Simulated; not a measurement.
Crystal: RaF2.

```
Ra F
1.0
     0.00000    3.18400    3.18400
     3.18400    0.00000    3.18400
     3.18400    3.18400    0.00000
Ra F
1 2
Direct
  0.00296 0.01703 0.99597
  0.73679 0.75213 0.74579
  0.27789 0.24325 0.26870
```

The cell isn't the ideal one: atoms moved at random, drawn with an rms of 0.15 Å.

Base run:

- Program: an electronic-structure code
- Functional: PBEsol
- Potentials or basis: all-electron LAPW, scalar-relativistic
- Cutoff: 209 eV (chosen from the basis error)
- Basis error allowed: 0.002 eV/atom
- k mesh: 7 × 7 × 7
- Occupations: gaussian, width 0.02 eV
- Spin: no spin polarisation

Its results: band gap on the k mesh 5.83 eV, indirect (least direct gap 5.91 eV); pressure -0.6 GPa; largest force 0.438 eV/Å.

Task: The run is repeated on the same cell with these changes: functional from PBEsol to PBE; occupations from gaussian, width 0.02 eV to gaussian, width 0.1 eV. What comes out?

Result: Band gap on the k mesh 5.96 eV, indirect (least direct gap 6.04 eV); pressure 2.2 GPa; largest force 0.475 eV/Å.

Caveats: spin-orbit coupling is left out, which moves the levels of the heavy elements; an odd mesh through Γ misses points on the zone boundary, where band edges often lie.

Wall-clock times with 3 atoms in the input: PBEsol single point, 54 s; PBE single point, 56 s. They ran on 2 threads of Intel Xeon Platinum 8375C (Ice Lake). Each time covers all that its run computed. The hosts were shared with other jobs. The program was a development build.
